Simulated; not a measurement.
# Sn5GeO6: further runs on a relaxed guess, part 2 of 2

Aim: for this structure of Sn5GeO6, get its elastic tensor, locate the band edges and the effective masses and repeat the electronic structure at other levels of theory.

DFT PBE, scalar-relativistic, plane waves, PAW. The steps go on from the part before.

## 3. Band edges anywhere in the zone

File input.yaml:

```yaml
crystal:
  lattice:
    - [5.0953165085, 0.0013193433, -0.0020336709]
    - [0.0009655678, 5.4535574976, 0.0027416758]
    - [-0.0266823503, -2.3639737381, 8.1000759035]
  atoms:
    - { symbol: Sn, position: [0.7577579055, 0.304728747, 0.6689232514] }
    - { symbol: Sn, position: [0.7670420835, 0.6864240869, 0.3324651303] }
    - { symbol: Sn, position: [0.2248540539, 0.195599664, 0.3325360565] }
    - { symbol: Sn, position: [0.2226014243, 0.8066882332, 0.6633773372] }
    - { symbol: Sn, position: [0.2348768672, 0.5059621982, 0.0021036257] }
    - { symbol: Ge, position: [0.8035215587, 0.9643603796, 0.9818130313] }
    - { symbol: O, position: [0.0129451023, 0.9908203069, 0.498012152] }
    - { symbol: O, position: [0.959932994, 0.6378447504, 0.8393630022] }
    - { symbol: O, position: [0.0075381803, 0.3999876709, 0.1807301247] }
    - { symbol: O, position: [0.9636134944, 0.4937845981, 0.5071735807] }
    - { symbol: O, position: [0.0215975351, 0.1270258908, 0.8430841927] }
    - { symbol: O, position: [0.0237188006, 0.8867734739, 0.1504185151] }
basis:
  ecutwfc: 420
kpoints:
  mp_grid: { grid: [6, 6, 4] }
  band_path: { path: [VBM, CBM], npoints: 2 }
hamiltonian:
  xc: pbe
scf:
  occupations: { method: gaussian, width: 0.02 }
output:
  forces: false
  stress: false
  eigenvalues: true
checkpoint:
  read: start.run
  write: ck
  compress: false
  write_wavefunctions: false
  write_every: 100000
```

Launch:

```bash
$ dft run input.yaml --threads 4 --pin off --max-ram 8192MiB --backend cpu --events-out ev --progress --plain --runs-dir out
```

Output, shortened:

```text
[...]
SCF converged after 3 iterations
Free energy (F): -37820.576827 eV
[...]
E sigma→0 (E₀):  -37820.576827 eV
Fermi energy:    8.572156 eV
[...]
--- Band table (eV; the first three rows and the last of 76) ---
[...]
```

It took 2.9 min on 4 threads of Arm Neoverse V1, shared host; peak memory 1.3 GiB.

start.run is the saved state of the run that this one goes on from.

## 4. Levels beside the edges

input.yaml, as its differences from that of step 3:

```diff
@@ -22,3 +22,2 @@
   mp_grid: { grid: [6, 6, 4] }
-  band_path: { path: [VBM, CBM], npoints: 2 }
 hamiltonian:
@@ -31,2 +30,35 @@
   eigenvalues: true
+  eigenstates:
+    kpoints:
+      - [0.0, 0.182292, -0.166667]
+      - [0.016218896, 0.182295073, -0.166751933]
+      - [-0.016218896, 0.182288927, -0.166582067]
+      - [4.2e-06, 0.199651213, -0.174191762]
+      - [-4.2e-06, 0.164932787, -0.159142238]
+      - [-6.473e-06, 0.182300727, -0.140883658]
+      - [6.473e-06, 0.182283273, -0.192450342]
+      - [0.011471461, 0.19456899, -0.172047867]
+      - [-0.011471461, 0.17001501, -0.161286133]
+      - [0.011463914, 0.182300344, -0.14849548]
+      - [-0.011463914, 0.182283656, -0.18483852]
+      - [-1.608e-06, 0.194572988, -0.153756234]
+      - [1.608e-06, 0.170011012, -0.179577766]
+      - [0.009362671, 0.192321159, -0.15617444]
+      - [-0.009362671, 0.172262841, -0.17715956]
+      - [0.0, 0.0, 0.5]
+      - [0.016218896, 3.073e-06, 0.499915067]
+      - [-0.016218896, -3.073e-06, 0.500084933]
+      - [4.2e-06, 0.017359213, 0.492475238]
+      - [-4.2e-06, -0.017359213, 0.507524762]
+      - [-6.473e-06, 8.727e-06, 0.525783342]
+      - [6.473e-06, -8.727e-06, 0.474216658]
+      - [0.011471461, 0.01227699, 0.494619133]
+      - [-0.011471461, -0.01227699, 0.505380867]
+      - [0.011463914, 8.344e-06, 0.51817152]
+      - [-0.011463914, -8.344e-06, 0.48182848]
+      - [-1.608e-06, 0.012280988, 0.512910766]
+      - [1.608e-06, -0.012280988, 0.487089234]
+      - [0.009362671, 0.010029159, 0.51049256]
+      - [-0.009362671, -0.010029159, 0.48950744]
+    e_range: [-2.225053, 2.225053]
 checkpoint:
```

Launch:

```bash
$ dft run input.yaml --threads 4 --pin off --max-ram 8192MiB --backend cpu --events-out ev --progress --plain --runs-dir out
```

Output, shortened:

```text
[...]
NSCF: frozen V_eff on 30 k-points
SCF converged after 3 iterations
Free energy (F): -37820.576827 eV
[...]
E sigma→0 (E₀):  -37820.576827 eV
Fermi energy:    8.572156 eV
[...]
--- Band table (eV; the first three rows and the last of 76) ---
[...]
```

Run time: 52 s. Hardware: 4 threads of Arm Neoverse V1, shared host; peak memory 1.1 GiB.

The search puts the valence top at k = (0.000, 0.182, -0.167) and the conduction bottom at (0.000, 0.000, 0.500), 0.73 eV apart.

Effective masses from the curvature, by central differences over 0.02 1/Å, in electron masses along Cartesian directions (n/a: flat, of the wrong sign, or not an extremum):

```
 carrier  band     x     y     z  [110]  [101]  [011]  [111]
    hole    60  0.63  0.93  1.68   0.74   0.94   1.35   0.98
electron    61  0.48  0.30  0.26   0.39   0.35   0.27   0.33
```

Spin-orbit coupling is left out. With atoms this heavy it can split or remix the bands at the edges, so these masses can change.

## 5. Level of theory: LDA

File input.yaml:

```yaml
crystal:
  lattice:
    - [5.0953165085, 0.0013193433, -0.0020336709]
    - [0.0009655678, 5.4535574976, 0.0027416758]
    - [-0.0266823503, -2.3639737381, 8.1000759035]
  atoms:
    - { symbol: Sn, position: [0.7577579055, 0.304728747, 0.6689232514] }
    - { symbol: Sn, position: [0.7670420835, 0.6864240869, 0.3324651303] }
    - { symbol: Sn, position: [0.2248540539, 0.195599664, 0.3325360565] }
    - { symbol: Sn, position: [0.2226014243, 0.8066882332, 0.6633773372] }
    - { symbol: Sn, position: [0.2348768672, 0.5059621982, 0.0021036257] }
    - { symbol: Ge, position: [0.8035215587, 0.9643603796, 0.9818130313] }
    - { symbol: O, position: [0.0129451023, 0.9908203069, 0.498012152] }
    - { symbol: O, position: [0.959932994, 0.6378447504, 0.8393630022] }
    - { symbol: O, position: [0.0075381803, 0.3999876709, 0.1807301247] }
    - { symbol: O, position: [0.9636134944, 0.4937845981, 0.5071735807] }
    - { symbol: O, position: [0.0215975351, 0.1270258908, 0.8430841927] }
    - { symbol: O, position: [0.0237188006, 0.8867734739, 0.1504185151] }
basis:
  ecutwfc: 420
kpoints:
  mp_grid: { grid: [6, 6, 4] }
  band_path:
    path:
      - [[0.0, 0.0, 0.0], [0.0, -0.5, 0.0]]
      - [[-0.5, 0.0, 0.0], [0.0, 0.0, 0.0], [0.0, 0.0, -0.5]]
      - [[0.5, 0.5, -0.5], [0.0, 0.0, 0.0], [0.5, 0.0, -0.5]]
      - [[0.0, 0.5, -0.5], [0.0, 0.0, 0.0], [0.5, -0.5, 0.0]]
    npoints: 10
hamiltonian:
  xc: lda
scf:
  occupations: { method: gaussian, width: 0.02 }
  n_extra_bands: 30
output:
  forces: true
  stress: true
  eigenvalues: true
  populations: true
  dos: { projected: true, de: 0.02, nscf_kmesh: { grid: [9, 9, 6] } }
  bader: false
  write_density: true
  write_potential: true
  elf: true
  volumetric_format: npy
```

Launch:

```bash
$ dft run input.yaml --threads 4 --pin off --max-ram 8192MiB --backend cpu --events-out ev --progress --plain --runs-dir out
```

Output:

```text
Warning: RAYON_NUM_THREADS=4 ignored (pool sized by the plan → 4); use --threads N
scf.n_extra_bands = 30 over 60 filled bands (N_el = 120.0): the run solves 90 bands
Engine: dft, aarch64-unknown-linux-gnu
Pseudopotentials: kind: paw
Pseudopotential: Sn, paw, valence charge 14, recommended cutoff 420 eV (normal), Sn.paw
Pseudopotential: Ge, paw, valence charge 14, recommended cutoff 420 eV (normal), Ge.paw
Pseudopotential: O, paw, valence charge 6, recommended cutoff 420 eV (normal), O.paw
Functional definition: SPW92
  exchange = slater_x
  correlation = pw_c
Crystal: 12 atoms, lattice volume = 225.114 Å³
Basis set: ecut = 420 eV, 4413 PW (Γ)
Bands: 90, of which v1, the nominal top of the filled ones, is band 60 counted from 1 (59 counted from 0)
Symmetry: 1 space group operations
Space group: P1 (ITA 1), of the structure as read, at distance tolerance 6.1e-5 Å
k-points: 76 of 144 (time reversal used)
Non-local potential: Sn, projectors of the file, l = 0: 2, l = 1: 2, l = 2: 2, l = 3: 2
Non-local potential: Ge, projectors of the file, l = 0: 2, l = 1: 2, l = 2: 3, l = 3: 1
Non-local potential: O, projectors of the file, l = 0: 2, l = 1: 2, l = 2: 1
PAW form: soft (Blöchl's): semilocal exchange-correlation on the pseudo side does not see the compensation charge
PAW frozen core: Sn, regenerated for the run's functional, and the local potential with it (the file was generated under x = pbe(κ = 0.804, μ = 0.2195149727645171), c = pbe(β = 0.06672455060314922))
PAW frozen core: Ge, regenerated for the run's functional, and the local potential with it (the file was generated under x = pbe(κ = 0.804, μ = 0.2195149727645171), c = pbe(β = 0.06672455060314922))
PAW frozen core: O, regenerated for the run's functional, and the local potential with it (the file was generated under x = pbe(κ = 0.804, μ = 0.2195149727645171), c = pbe(β = 0.06672455060314922))
PAW one-centre angular grid: Sn, 590 points (default); XC on 64 Gauss nodes
PAW one-centre angular grid: Ge, 590 points (default); XC on 64 Gauss nodes
PAW one-centre angular grid: O, 110 points (default); XC on 64 Gauss nodes
Initial density: superposition of atomic densities (neutral atoms: chi_scale 0, normalization atom), corrected by the library's trained network
Initial wavefunctions: pseudopotential atomic-orbital guess
Functional: x = slater, c = lda
SCF iter   1: F=—  HF=-36944.822201 eV  |F-HF|=—  |Δ(HF+E_count)|=         —  Δρ=1.46e-2  dr2=4.29e-1  ethr=1.77e-3  ⟨swp⟩=5.9  Hψ=30649  notcnv=0  defer=797
preconditioner: auto → Resta (q_TF=auto, 2.457 Å⁻¹)  ε∞=2.6  [insulator: Δε(μ)=0.636 eV  Ē_g=21.164 eV  σ=0.020 eV  W_gap=1.00  n_scr=48 (ndim 8)  ℏωp=27.1 eV  f_vac=0.044  D(μ)=0.00/eV (n_scr^D=0)  ε∞_Penn≈2.6]
SCF iter   2: F=—  HF=-36944.736924 eV  |F-HF|=—  |Δ(HF+E_count)|=   8.53e-2  Δρ=7.09e-3  dr2=9.10e-2  ethr=3.58e-4  ⟨swp⟩=2.0  Hψ=10354  notcnv=0  defer=1798
SCF iter   3: F=—  HF=-36944.716585 eV  |F-HF|=—  |Δ(HF+E_count)|=   2.03e-2  Δρ=1.90e-3  dr2=5.31e-3  ethr=7.59e-5  ⟨swp⟩=2.0  Hψ=7408  notcnv=0  defer=1798
SCF iter   4: F=—  HF=-36944.715060 eV  |F-HF|=—  |Δ(HF+E_count)|=   1.52e-3  Δρ=5.58e-4  dr2=6.37e-4  ethr=4.42e-6  ⟨swp⟩=2.1  Hψ=9574  notcnv=0  defer=1798
SCF iter   5: F=—  HF=-36944.714992 eV  |F-HF|=—  |Δ(HF+E_count)|=   6.82e-5  Δρ=3.31e-4  dr2=2.56e-4  ethr=5.31e-7  ⟨swp⟩=2.0  Hψ=7152  notcnv=0  defer=1798
SCF iter   6: F=—  HF=-36944.714952 eV  |F-HF|=—  |Δ(HF+E_count)|=   3.95e-5  Δρ=5.93e-5  dr2=7.74e-6  ethr=2.13e-7  ⟨swp⟩=2.0  Hψ=6377  notcnv=0  defer=1798
SCF iter   7: F=—  HF=-36944.714920 eV  |F-HF|=—  |Δ(HF+E_count)|=   3.21e-5  Δρ=2.41e-5  dr2=1.35e-6  ethr=6.45e-9  ⟨swp⟩=2.0  Hψ=9870  notcnv=0  defer=1798
SCF iter   8: F=—  HF=-36944.714920 eV  |F-HF|=—  |Δ(HF+E_count)|=   1.34e-7  Δρ=1.83e-5  dr2=7.27e-7  ethr=1.12e-9  ⟨swp⟩=2.0  Hψ=9626  notcnv=0  defer=1798
SCF iter   9: F=-36944.714920 eV  HF=-36944.714920 eV  |F-HF|=4.22e-10  |Δ(HF+E_count)|=   1.03e-7  Δρ=3.49e-6  dr2=2.77e-8  ethr=8.33e-11  ⟨swp⟩=17.3  Hψ=57633  notcnv=0
SCF 1 converged in 9 iterations: F = -36944.714920 eV  dr2 = 2.77e-8
NSCF: frozen V_eff on 74 k-points
NSCF: frozen V_eff on 244 k-points
```

Wall time 4.8 min (4 threads of Arm Neoverse V1, shared host).

Time ran out before the run ended; nothing from it is used below.

## 6. Outcome

What follows sums up all 2 parts.

```
                                     quantity                                          value
                            gap over the zone                              0.73 eV, indirect
valence top, conduction bottom (fractional k)  (0.000, 0.182, -0.167), (0.000, 0.000, 0.500)
                                  hole masses   0.63 to 1.68 m0 along the directions sampled
                              electron masses   0.26 to 0.48 m0 along the directions sampled
```

Electron masses come out at 0.26 to 0.48 and hole masses at 0.63 to 1.68 m0. These cover the sampled directions only.
